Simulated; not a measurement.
# F + FH (HF2) radical: an exchange reaction of three atoms

A grid of calculations on F + FH (the system F + FH), spin multiplicity 2, to see where the energy is lowest and how it rises around there.

Method: UKS PBE0-D4/def2-SVPD; program: unnamed code.

**1. Reference: F radical by itself**

input.yaml reads:

```yaml
crystal:
  periodic: [false, false, false]
  atoms:
    - { symbol: F, position_ang: [0.0, 0.0, 0.0] }
magnetization:
  spin_polarized: true
  initial_magnetization: 1
basis:
  gaussian: { orbitals: def2-SVPD }
hamiltonian:
  xc: pbe0
```

The run is started by

```sh
dft run input.yaml --threads 1 --pin off --max-ram 2560MiB --backend cpu --events-out ev --progress --plain --runs-dir out
```

The log of the run:

```text
Warning: RAYON_NUM_THREADS=1 ignored (pool sized by the plan → 1); use --threads N
Engine: dft, aarch64-unknown-linux-gnu
Functional definition: PBE0
  parameter a = 0.25
  parameter kappa = 0.804
  parameter beta = 0.06672455060314922
  exchange = (1 - a)*pbe_x(kappa = kappa, mu = beta*pi^2/3) + a*exact_x
  correlation = pbe_c(beta = beta)
155 factors; their error is unknown
mean field evaluation 1: about -2709.0567 eV, gradient 4.7e0 eV
mean field evaluation 2: about -2709.1150 eV, gradient 1.8e0 eV
mean field evaluation 4: about -2709.1259 eV, gradient 2.7e-2 eV
mean field evaluation 8: about -2709.1540 eV, gradient 6.4e-4 eV
mean field -2709.15401186 eV, -99.5595736054 hartree, gradient 2.7e-5 eV, S^2 0.751618; 0 other end points of the search recorded, 0 dependent functions left out
reference -2709.15403415 eV, -99.5595744244 hartree; 5, 4 occupied and 18, 19 virtual orbitals, 155 factors
Total energy: -2709.15403415 eV, -99.5595744244 hartree
```

Wall time 0.62 s (1 thread of Arm Neoverse V2, shared host); peak memory 0.063 GiB.

**2. Reference: HF by itself**

input.yaml reads:

```yaml
crystal:
  periodic: [false, false, false]
  atoms:
    - { symbol: F, position_ang: [0.0, 0.0, 0.0] }
    - { symbol: H, position_ang: [0.91, 0.0, 0.0] }
basis:
  gaussian: { orbitals: def2-SVPD }
hamiltonian:
  xc: pbe0
  dispersion: d4
output:
  forces: true
relax:
  f_tol: 0.003
  max_steps: 120
```

The run is started by

```sh
dft run input.yaml --threads 1 --pin off --max-ram 2560MiB --backend cpu --events-out ev --progress --plain --runs-dir out
```

The log of the run:

```text
Warning: RAYON_NUM_THREADS=1 ignored (pool sized by the plan → 1); use --threads N
The last accepted step is kept in <dir> (removed where the run ends without a failure and the disk answers)
Engine: dft, aarch64-unknown-linux-gnu
Functional definition: PBE0
  parameter a = 0.25
  parameter kappa = 0.804
  parameter beta = 0.06672455060314922
  exchange = (1 - a)*pbe_x(kappa = kappa, mu = beta*pi^2/3) + a*exact_x
  correlation = pbe_c(beta = beta)
249 factors; their error is unknown
mean field evaluation 1: about -2727.3479 eV, gradient 3.0e1 eV
mean field evaluation 2: about -2725.8492 eV, gradient 4.4e1 eV
mean field evaluation 4: about -2728.6960 eV, gradient 1.3e-1 eV
mean field evaluation 8: about -2728.7215 eV, gradient 1.5e-2 eV
mean field -2728.72152879 eV, -100.2786665890 hartree, gradient 7.0e-5 eV, S^2 0.000000; 0 other end points of the search recorded, 0 dependent functions left out
the calculation of the forces begins
reference -2728.72154922 eV, -100.2786673401 hartree; 5, 5 occupied and 26, 26 virtual orbitals, 249 factors
relax step   1: F+E_penalty+E_count = -2728.72303877 eV  Δ(F+E_penalty+E_count) = +0.000e0 eV  max|allowed force component| = 6.419e-1 eV/Å  Δτ_max = 0.0000 Å  (21 SCF iters, accepted)
these checks for a lower state are left out or cut short: starts, cluster_reference, orbital_swaps, neighbouring_geometries, increment
249 factors; their error is unknown
mean field evaluation 16: about -2728.6991 eV, gradient 6.0e-4 eV
mean field -2728.72464422 eV, -100.2787810791 hartree, gradient 3.7e-6 eV, S^2 0.000000; 0 other end points of the search recorded, 0 dependent functions left out
the calculation of the forces begins
reference -2728.72466466 eV, -100.2787818301 hartree; 5, 5 occupied and 26, 26 virtual orbitals, 249 factors
relax step   2: F+E_penalty+E_count = -2728.72615693 eV  Δ(F+E_penalty+E_count) = -3.118e-3 eV  max|allowed force component| = 1.178e-1 eV/Å  Δτ_max = 0.0041 Å  (26 SCF iters, accepted)
these checks for a lower state are left out or cut short: starts, cluster_reference, orbital_swaps, neighbouring_geometries, increment
249 factors; their error is unknown
mean field -2728.72475696 eV, -100.2787852222 hartree, gradient 3.6e-6 eV, S^2 0.000000; 0 other end points of the search recorded, 0 dependent functions left out
the calculation of the forces begins
reference -2728.72477739 eV, -100.2787859731 hartree; 5, 5 occupied and 26, 26 virtual orbitals, 249 factors
relax step   3: F+E_penalty+E_count = -2728.72627028 eV  Δ(F+E_penalty+E_count) = -1.134e-4 eV  max|allowed force component| = 3.122e-3 eV/Å  Δτ_max = 0.0009 Å  (26 SCF iters, accepted)
these checks for a lower state are left out or cut short: starts, cluster_reference, orbital_swaps, neighbouring_geometries, increment
249 factors; their error is unknown
mean field evaluation 32: about -2728.7248 eV, gradient 4.3e-3 eV
mean field -2728.72475702 eV, -100.2787852245 hartree, gradient 3.3e-6 eV, S^2 0.000000; 0 other end points of the search recorded, 0 dependent functions left out
the calculation of the forces begins
reference -2728.72477746 eV, -100.2787859755 hartree; 5, 5 occupied and 26, 26 virtual orbitals, 249 factors
relax step   4: F+E_penalty+E_count = -2728.72627036 eV  Δ(F+E_penalty+E_count) = -8.040e-8 eV  max|allowed force component| = 1.424e-5 eV/Å  Δτ_max = 0.0000 Å  (15 SCF iters, accepted)
249 factors; their error is unknown
mean field -2728.72475702 eV, -100.2787852245 hartree, gradient 1.7e-5 eV, S^2 0.000000; 1 other end points of the search recorded, 0 dependent functions left out
the calculation of the forces begins
reference -2728.72477746 eV, -100.2787859755 hartree; 5, 5 occupied and 26, 26 virtual orbitals, 249 factors
Total energy: -2728.72629080 eV, -100.2788415897 hartree
Atom 0 at    -0.005098     0.000000    -0.000000 Å, force    -0.000015    -0.000000    -0.000000 eV/Å
Atom 1 at     0.915098    -0.000000     0.000000 Å, force     0.000015     0.000000     0.000000 eV/Å
Dipole moment:     0.382153    -0.000000     0.000000 e Å
```

It took 0.87 s on 1 thread of Arm Neoverse V2, shared host; peak memory 0.078 GiB.

Energy and force along the way:

```tsv
step	energy from step 1 (eV)	largest force component (eV/Å)
1	0.0000	0.6419
2	-0.0031	0.1178
3	-0.0032	0.0031
4	-0.0032	0.0000
```

The bond:

```tsv
bond	before (Å)	after (Å)	change (Å)
F1–H2	0.910	0.920	+0.010
```

**3. Setting up the map**

The axes are (1) distance F1–F2: 17 values from 0.960 to 2.960 Å; (2) distance F2–H3: 17 values from 0.728 to 2.728 Å.

Nothing else is relaxed (the angle F1–F2–H3 is fixed at 180 degrees). Energies count from F far from the relaxed FH (each part in its own basis).

Below, 3 of the grid's runs; all are launched alike.

**4. Point distance F1–F2 = 1.014 Å, distance F2–H3 = 1.058 Å**

input.yaml reads:

```yaml
crystal:
  periodic: [false, false, false]
  atoms:
    - { symbol: F, position_ang: [-1.014, 0.0, 0.0] }
    - { symbol: F, position_ang: [0.0, 0.0, 0.0] }
    - { symbol: H, position_ang: [1.058, 0.0, 0.0] }
magnetization:
  spin_polarized: true
  initial_magnetization: 1
basis:
  gaussian: { orbitals: def2-SVPD }
hamiltonian:
  xc: pbe0
  dispersion: d4
output:
  forces: true
```

The run is started by

```sh
dft run input.yaml --threads 1 --pin off --max-ram 2560MiB --backend cpu --events-out ev --progress --plain --runs-dir out
```

The log of the run:

```text
Warning: RAYON_NUM_THREADS=1 ignored (pool sized by the plan → 1); use --threads N
Engine: dft, aarch64-unknown-linux-gnu
Functional definition: PBE0
  parameter a = 0.25
  parameter kappa = 0.804
  parameter beta = 0.06672455060314922
  exchange = (1 - a)*pbe_x(kappa = kappa, mu = beta*pi^2/3) + a*exact_x
  correlation = pbe_c(beta = beta)
434 factors; their error is unknown
mean field evaluation 1: about -5423.1335 eV, gradient 1.5e1 eV
mean field evaluation 2: about -5423.6540 eV, gradient 6.0e0 eV
mean field evaluation 4: about -5423.7390 eV, gradient 4.9e-1 eV
mean field evaluation 8: about -5423.7851 eV, gradient 4.2e-3 eV
mean field -5423.78507662 eV, -199.3204251923 hartree, gradient 2.7e-5 eV, S^2 0.750759; 0 other end points of the search recorded, 0 dependent functions left out
the calculation of the forces begins
reference -5423.78510204 eV, -199.3204261263 hartree; 10, 9 occupied and 44, 45 virtual orbitals, 434 factors
Total energy: -5423.79279703 eV, -199.3207089119 hartree
Atom 0 at    -1.014000     0.000000     0.000000 Å, force   -54.783235     0.000000    -0.000000 eV/Å
Atom 1 at     0.000000     0.000000     0.000000 Å, force    45.127547    -0.000000     0.000000 eV/Å
Atom 2 at     1.058000     0.000000     0.000000 Å, force     9.655688     0.000000    -0.000000 eV/Å
Dipole moment:    -0.375463     0.000000    -0.000000 e Å
```

Run time: 0.83 s. Hardware: 1 thread of Arm Neoverse V2, shared host; peak memory 0.093 GiB.

On the map this point reads 1359 kJ/mol.

**5. Point distance F1–F2 = 2.641 Å, distance F2–H3 = 0.955 Å**

input.yaml reads:

```yaml
crystal:
  periodic: [false, false, false]
  atoms:
    - { symbol: F, position_ang: [-2.641, 0.0, 0.0] }
    - { symbol: F, position_ang: [0.0, 0.0, 0.0] }
    - { symbol: H, position_ang: [0.955, 0.0, 0.0] }
magnetization:
  spin_polarized: true
  initial_magnetization: 1
basis:
  gaussian: { orbitals: def2-SVPD }
hamiltonian:
  xc: pbe0
  dispersion: d4
output:
  forces: true
```

The run is started by

```sh
dft run input.yaml --threads 1 --pin off --max-ram 2560MiB --backend cpu --events-out ev --progress --plain --runs-dir out
```

The log of the run:

```text
Warning: RAYON_NUM_THREADS=1 ignored (pool sized by the plan → 1); use --threads N
Engine: dft, aarch64-unknown-linux-gnu
Functional definition: PBE0
  parameter a = 0.25
  parameter kappa = 0.804
  parameter beta = 0.06672455060314922
  exchange = (1 - a)*pbe_x(kappa = kappa, mu = beta*pi^2/3) + a*exact_x
  correlation = pbe_c(beta = beta)
434 factors; their error is unknown
mean field evaluation 1: about -5436.4352 eV, gradient 2.1e1 eV
mean field evaluation 2: about -5434.8662 eV, gradient 3.2e1 eV
mean field evaluation 4: about -5437.8377 eV, gradient 5.2e-1 eV
mean field evaluation 8: about -5437.8853 eV, gradient 6.5e-3 eV
mean field evaluation 16: about -5437.8853 eV, gradient 3.2e-5 eV
mean field -5437.88527638 eV, -199.8385979759 hartree, gradient 2.6e-6 eV, S^2 0.751660; 1 other end points of the search recorded, 0 dependent functions left out
the calculation of the forces begins
reference -5437.88530481 eV, -199.8385990207 hartree; 10, 9 occupied and 44, 45 virtual orbitals, 434 factors
Total energy: -5437.89140112 eV, -199.8388230558 hartree
Atom 0 at    -2.641000     0.000000     0.000000 Å, force     0.011890    -0.000000    -0.000000 eV/Å
Atom 1 at     0.000000     0.000000     0.000000 Å, force     1.873167     0.000000     0.000000 eV/Å
Atom 2 at     0.955000     0.000000     0.000000 Å, force    -1.885057    -0.000000    -0.000000 eV/Å
Dipole moment:     0.419353    -0.000000     0.000000 e Å
```

Wall time 1.8 s (1 thread of Arm Neoverse V2, shared host); peak memory 0.11 GiB.

On the map this point reads −1.1 kJ/mol.

**6. The run at distance F1–F2 = 1.401 Å, distance F2–H3 = 0.782 Å**

input.yaml reads:

```yaml
crystal:
  periodic: [false, false, false]
  atoms:
    - { symbol: F, position_ang: [-1.401, 0.0, 0.0] }
    - { symbol: F, position_ang: [0.0, 0.0, 0.0] }
    - { symbol: H, position_ang: [0.782, 0.0, 0.0] }
magnetization:
  spin_polarized: true
  initial_magnetization: 1
basis:
  gaussian: { orbitals: def2-SVPD }
hamiltonian:
  xc: pbe0
  dispersion: d4
output:
  forces: true
```

The run is started by

```sh
dft run input.yaml --threads 1 --pin off --max-ram 2560MiB --backend cpu --events-out ev --progress --plain --runs-dir out
```

The log of the run:

```text
Warning: RAYON_NUM_THREADS=1 ignored (pool sized by the plan → 1); use --threads N
Engine: dft, aarch64-unknown-linux-gnu
Functional definition: PBE0
  parameter a = 0.25
  parameter kappa = 0.804
  parameter beta = 0.06672455060314922
  exchange = (1 - a)*pbe_x(kappa = kappa, mu = beta*pi^2/3) + a*exact_x
  correlation = pbe_c(beta = beta)
434 factors; their error is unknown
mean field evaluation 1: about -5431.9779 eV, gradient 2.0e1 eV
mean field evaluation 2: about -5431.8145 eV, gradient 2.2e1 eV
mean field evaluation 4: about -5433.1951 eV, gradient 3.5e-1 eV
mean field evaluation 8: about -5433.2383 eV, gradient 2.1e-2 eV
mean field -5433.23831804 eV, -199.6678254069 hartree, gradient 8.0e-6 eV, S^2 0.752419; 0 other end points of the search recorded, 0 dependent functions left out
the calculation of the forces begins
reference -5433.23834298 eV, -199.6678263232 hartree; 10, 9 occupied and 44, 45 virtual orbitals, 434 factors
Total energy: -5433.24589430 eV, -199.6681038293 hartree
Atom 0 at    -1.401000     0.000000     0.000000 Å, force   -17.483984    -0.000000    -0.000000 eV/Å
Atom 1 at     0.000000     0.000000     0.000000 Å, force     1.653380     0.000000     0.000000 eV/Å
Atom 2 at     0.782000     0.000000     0.000000 Å, force    15.830603    -0.000000    -0.000000 eV/Å
Dipole moment:     0.583571     0.000000     0.000000 e Å
```

It took 0.78 s on 1 thread of Arm Neoverse V2, shared host; peak memory 0.093 GiB.

Energy on the map's scale: 447 kJ/mol.

**7. Energy over the grid**

289 points were computed. Energies in kJ/mol, from F far from the relaxed FH (each part in its own basis); the table lists every other line.

```
distance F2–H3 (Å) ↓, distance F1–F2 (Å) →  0.960  1.094  1.290  1.519  1.772  2.046  2.336  2.641  2.960
                                     2.728   1369    737    457    466    533    552    558    560    560
                                     2.409   1371    739    458    462    519    536    543    545    546
                                     2.104   1379    745    462    454    493    506    512    515    516
                                     1.814   1397    763    471    437    445    449    453    455    457
                                     1.540   1442    803    489    398    357    340    337    338    339
                                     1.287   1533    881    511    319    221    186    179    178    179
                                     1.058   1696   1017    527    223     90     47     37     36     37
                                     0.862   1955   1238    591    216     67     20      8      7      8
                                     0.728   2280   1554    801    397    241    191    178    177    178
```

On the same grid, ⟨S²⟩ (ħ²):

```csv
"distance F2–H3 (Å) ↓, distance F1–F2 (Å) →",0.960,1.094,1.290,1.519,1.772,2.046,2.336,2.641,2.960
2.728,0.75,0.75,0.75,0.75,1.25,1.53,1.63,1.68,1.68
2.409,0.75,0.75,0.75,0.76,1.20,1.46,1.55,1.58,1.60
2.104,0.75,0.75,0.75,0.77,1.12,1.33,1.41,1.44,1.45
1.814,0.75,0.75,0.75,0.80,1.01,1.12,1.16,1.18,1.19
1.540,0.75,0.75,0.75,0.81,0.84,0.80,0.77,0.75,0.75
1.287,0.75,0.75,0.76,0.78,0.76,0.75,0.75,0.75,0.75
1.058,0.75,0.75,0.76,0.76,0.75,0.75,0.75,0.75,0.75
0.862,0.75,0.75,0.75,0.75,0.75,0.75,0.75,0.75,0.75
0.728,0.75,0.75,0.75,0.75,0.75,0.75,0.75,0.75,0.75
```

The dipole moment (D) at each point:

| distance F2–H3 (Å) ↓, distance F1–F2 (Å) → | 0.960 | 1.094 | 1.290 | 1.519 | 1.772 | 2.046 | 2.336 | 2.641 | 2.960 |
| --- | --- | --- | --- | --- | --- | --- | --- | --- | --- |
| 2.728 | 0.03 | 0.01 | 0.03 | 0.32 | 1.00 | 1.06 | 1.01 | 0.69 | 0.79 |
| 2.409 | 0.08 | 0.05 | 0.05 | 0.65 | 1.57 | 1.63 | 1.54 | 1.48 | 1.27 |
| 2.104 | 0.19 | 0.13 | 0.09 | 1.14 | 2.22 | 2.27 | 2.14 | 2.04 | 1.98 |
| 1.814 | 0.38 | 0.27 | 0.19 | 1.76 | 2.89 | 2.94 | 2.76 | 2.63 | 2.55 |
| 1.540 | 0.70 | 0.50 | 0.44 | 2.46 | 3.40 | 3.41 | 3.24 | 3.10 | 3.02 |
| 1.287 | 1.23 | 0.80 | 1.01 | 3.00 | 3.27 | 2.99 | 2.76 | 2.63 | 2.57 |
| 1.058 | 2.08 | 1.06 | 1.89 | 3.03 | 2.81 | 2.49 | 2.30 | 2.20 | 2.15 |
| 0.862 | 3.36 | 1.04 | 2.58 | 2.78 | 2.39 | 2.09 | 1.93 | 1.85 | 1.81 |
| 0.728 | 4.21 | 0.73 | 2.78 | 2.55 | 2.12 | 1.83 | 1.69 | 1.62 | 1.59 |

**8. Results**

```
               quantity                                                                                                                                               value
           lowest point                                                                                     distance F1–F2 = 2.641 Å, distance F2–H3 = 0.955 Å, −1.1 kJ/mol
 highest computed point                                                                    distance F1–F2 = 0.960 Å, distance F2–H3 = 0.728 Å, 2281 kJ/mol above the lowest
              ⟨S²⟩ (ħ²)  0.75 at distance F1–F2 = 0.960 Å, distance F2–H3 = 2.409 Å to 1.68 at distance F1–F2 = 2.487 Å, distance F2–H3 = 2.728 Å; 0.75 at the lowest point
      dipole moment (D)  0.00 at distance F1–F2 = 1.187 Å, distance F2–H3 = 2.728 Å to 4.21 at distance F1–F2 = 0.960 Å, distance F2–H3 = 0.728 Å; 2.01 at the lowest point
time for the whole task                                                                                                                     18 min on 1 thread, shared host
```

In words: The lowest computed point is at distance F1–F2 = 2.641 Å, distance F2–H3 = 0.955 Å, −1.1 kJ/mol from F far from the relaxed FH (each part in its own basis). The highest computed point, distance F1–F2 = 0.960 Å, distance F2–H3 = 0.728 Å, lies 2281 kJ/mol above the lowest.
